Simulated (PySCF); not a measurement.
# CH5BN2 (SMILES B1NCN1): HF/6-311++G(2d,2p)

What is the vertical ionisation energy of CH5BN2 at HF/6-311++G(2d,2p)? Input form: a Python script.

The calculation is run with PySCF 2.14.0.

**1. Starting point**

CH5BN2 has 9 atoms, charge 0, and is taken as a singlet. SMILES: `B1NCN1`. Geometry: relaxed at PBE0-D4/def2-TZVP.

Bond lengths: B1–N2 1.430 Å, N2–C3 1.458 Å, B1–N4 1.430 Å, C3–N4 1.458 Å, B1–H5 1.191 Å, N2–H6 1.003 Å, C3–H7 1.097 Å, C3–H8 1.097 Å, N4–H9 1.003 Å. Some angles: B1–N2–C3 88.7°, N2–B1–N4 92.5°, N2–C3–N4 90.2°, B1–N4–C3 88.7°, B1–N2–H6 135.4°, C3–N2–H6 124.3°, N2–B1–H5 133.7°, N4–B1–H5 133.8°, N2–C3–H7 113.7°, N2–C3–H8 114.4°.

**2. A single-point energy at HF/6-311++G(2d,2p)**

Input file run.py:

```python
from pyscf import gto, scf

molecule = gto.M(
    atom=[
    ('B', (-0.538100, 0.903800, -0.424200)),
    ('N', (0.763900, 0.350100, -0.630900)),
    ('C', (0.430100, -0.702400, 0.322000)),
    ('N', (-0.891500, -0.116200, 0.513500)),
    ('H', (-1.109600, 1.851900, -0.864600)),
    ('H', (1.686500, 0.722000, -0.761500)),
    ('H', (0.420000, -1.707100, -0.117100)),
    ('H', (1.046900, -0.704100, 1.228600)),
    ('H', (-1.719800, -0.644400, 0.717000)),
],
    max_memory=1860,
    basis='6-311++g(2d,2p)',
    verbose=4,
)

calc0 = scf.RHF(molecule)
calc0.conv_tol = 1e-10
calc0.kernel()
if not calc0.converged:
    calc0 = calc0.newton().run(calc0.mo_coeff, calc0.mo_occ)

e_tot = calc0.e_tot
print('E = %.10f Eh' % e_tot)
```

On the command line:

```console
$ OMP_NUM_THREADS=1 python run.py
```

Standard output:

```text
PySCF version 2.14.0

[INPUT] num. atoms = 9
[INPUT] num. electrons = 30
[INPUT] charge = 0
[INPUT] spin (= nelec alpha-beta = 2S) = 0
[INPUT] symmetry False subgroup None
[INPUT] Mole.unit = angstrom
[INPUT] Symbol           X                Y                Z      unit          X                Y                Z       unit  Magmom
[INPUT]  1 B     -0.538100000000   0.903800000000  -0.424200000000 AA   -1.016861627628   1.707934471382  -0.801621822040 Bohr   0.0
[INPUT]  2 N      0.763900000000   0.350100000000  -0.630900000000 AA    1.443561786555   0.661593116210  -1.192228211988 Bohr   0.0
[INPUT]  3 C      0.430100000000  -0.702400000000   0.322000000000 AA    0.812771206175  -1.327343629894   0.608491812110 Bohr   0.0
[INPUT]  4 N     -0.891500000000  -0.116200000000   0.513500000000 AA   -1.684690840050  -0.219586175674   0.970374364964 Bohr   0.0
[INPUT]  5 H     -1.109600000000   1.851900000000  -0.864600000000 AA   -2.096840107817   3.499583810082  -1.633857207299 Bohr   0.0
[INPUT]  6 H      1.686500000000   0.722000000000  -0.761500000000 AA    3.187023109079   1.364382261936  -1.439026443856 Bohr   0.0
[INPUT]  7 H      0.420000000000  -1.707100000000  -0.117100000000 AA    0.793684972317  -3.225951467245  -0.221286929187 Bohr   0.0
[INPUT]  8 H      1.046900000000  -0.704100000000   1.228600000000 AA    1.978354279807  -1.330556164306   2.321717516641 Bohr   0.0
[INPUT]  9 H     -1.719800000000  -0.644400000000   0.717000000000 AA   -3.249950989027  -1.217739514670   1.354933631313 Bohr   0.0

nuclear repulsion = 114.597691429678
number of shells = 74
number of NR pGTOs = 220
number of NR cGTOs = 158
basis = 6-311++g(2d,2p)
ecp = {}

******** <class 'pyscf.scf.hf.RHF'> ********
method = RHF
initial guess = minao
damping factor = 0
level_shift factor = 0
DIIS = <class 'pyscf.scf.diis.CDIIS'>
diis_start_cycle = 1
diis_space = 8
diis_damp = 0
SCF conv_tol = 1e-10
SCF conv_tol_grad = None
SCF max_cycles = 50
direct_scf = True
direct_scf_tol = 1e-13
Set gradient conv threshold to 1e-05
Initial guess from minao.
init E= -175.341495566042
  HOMO = -0.277594179822633  LUMO = 0.034634491718703  gap/eV = 8.49617
cycle= 1 E= -174.384643977901  delta_E= 0.957  |g|= 0.407  |ddm|=  2.2
  HOMO = -0.370890268785814  LUMO = 0.03829066427177  gap/eV = 11.13438
cycle= 2 E= -174.43130840463  delta_E= -0.0467  |g|= 0.152  |ddm|= 0.487
  HOMO = -0.389344891545598  LUMO = 0.0408331148537424  gap/eV = 11.70574
cycle= 3 E= -174.436609494393  delta_E= -0.0053  |g|= 0.0503  |ddm|= 0.155
  HOMO = -0.380549504439923  LUMO = 0.0408689997782794  gap/eV = 11.46738
cycle= 4 E= -174.437354020065  delta_E= -0.000745  |g|= 0.00665  |ddm|= 0.0669
  HOMO = -0.38248892339228  LUMO = 0.0407923025877299  gap/eV = 11.51807
cycle= 5 E= -174.437372868635  delta_E= -1.88e-05  |g|= 0.00263  |ddm|= 0.0128
  HOMO = -0.38200698377131  LUMO = 0.0408229859623359  gap/eV = 11.50579
cycle= 6 E= -174.437375455134  delta_E= -2.59e-06  |g|= 0.000688  |ddm|= 0.0042
  HOMO = -0.382155596205394  LUMO = 0.0408228452515032  gap/eV = 11.50983
cycle= 7 E= -174.437375798842  delta_E= -3.44e-07  |g|= 0.000189  |ddm|= 0.00183
  HOMO = -0.382160716876657  LUMO = 0.040824203917098  gap/eV = 11.51001
cycle= 8 E= -174.437375830757  delta_E= -3.19e-08  |g|= 4.61e-05  |ddm|= 0.000544
  HOMO = -0.382168017179296  LUMO = 0.0408249087109589  gap/eV = 11.51022
cycle= 9 E= -174.437375832128  delta_E= -1.37e-09  |g|= 1.41e-05  |ddm|= 0.000108
  HOMO = -0.382167907247826  LUMO = 0.0408248629648895  gap/eV = 11.51022
cycle= 10 E= -174.437375832252  delta_E= -1.24e-10  |g|= 4.02e-06  |ddm|= 3.48e-05
  HOMO = -0.382168442379477  LUMO = 0.0408249286876007  gap/eV = 11.51024
cycle= 11 E= -174.437375832266  delta_E= -1.36e-11  |g|= 6.73e-07  |ddm|= 1.29e-05
  HOMO = -0.382168490011203  LUMO = 0.0408249362469011  gap/eV = 11.51024
Extra cycle  E= -174.437375832267  delta_E= -6.82e-13  |g|= 2.77e-07  |ddm|= 1.67e-06
converged SCF energy = -174.437375832267
E = -174.4373758323 Eh
```

Run time: 9 s. Hardware: 1 thread of Arm Neoverse V1, shared host; peak memory 0.69 GiB.

**3. The doublet cation at the same level**

run.py, as its differences from that of step 2:

```diff
@@ -2,4 +2,4 @@
 
-molecule = gto.M(
-    atom=[
+molecule = gto.Mole()
+molecule.atom = [
     ('B', (-0.538100, 0.903800, -0.424200)),
@@ -13,9 +13,11 @@
     ('H', (-1.719800, -0.644400, 0.717000)),
-],
-    max_memory=1860,
-    basis='6-311++g(2d,2p)',
-    verbose=4,
-)
+]
+molecule.max_memory = 1860
+molecule.spin = 1
+molecule.charge = 1
+molecule.verbose = 3
+molecule.basis = '6-311++g(2d,2p)'
+molecule.build()
 
-calc0 = scf.RHF(molecule)
+calc0 = scf.UHF(molecule)
 calc0.conv_tol = 1e-10
@@ -25,3 +27,3 @@
 
-e_tot = calc0.e_tot
-print('E = %.10f Eh' % e_tot)
+energy = calc0.e_tot
+print('E = %.10f Eh' % energy)
```

On the command line:

```console
$ OMP_NUM_THREADS=1 python run.py
```

Standard output:

```text
converged SCF energy = -174.133115384779  <S^2> = 0.91306194  2S+1 = 2.156907
E = -174.1331153848 Eh
```

Wall time 23 s (1 thread of Arm Neoverse V1, shared host); peak memory 0.7 GiB.

**4. Outcome**

At HF/6-311++G(2d,2p):

| quantity | value |
| --- | --- |
| singlet CH5BN2: total energy | -174.43738 Eh |
| singlet CH5BN2: dipole moment | 1.09 D |
| singlet CH5BN2: HOMO energy | -10.40 eV |
| singlet CH5BN2: LUMO energy | 1.11 eV |
| singlet CH5BN2: HOMO–LUMO gap | 11.51 eV |
| doublet cation: total energy | -174.13312 Eh |
| doublet cation: HOMO energy (highest over α and β) | -15.73 eV |
| doublet cation: LUMO energy (lowest over α and β) | -6.47 eV |
| doublet cation: ⟨S²⟩ | 0.913 |
| vertical ionisation energy (to the doublet cation) | 8.279 eV |

What this shows: The vertical ionisation energy comes to 8.28 eV (799 kJ/mol). −ε(HOMO) before ionisation, 10.40 eV, is 2.12 eV above this ionisation energy. ⟨S²⟩ (doublet cation) is 0.91 where a pure doublet has 0.75: the reference is spin-contaminated. Mulliken charges (doublet cation) run from -0.17 on N4 to +0.43 on B1; in a basis this large or diffuse they mean little.
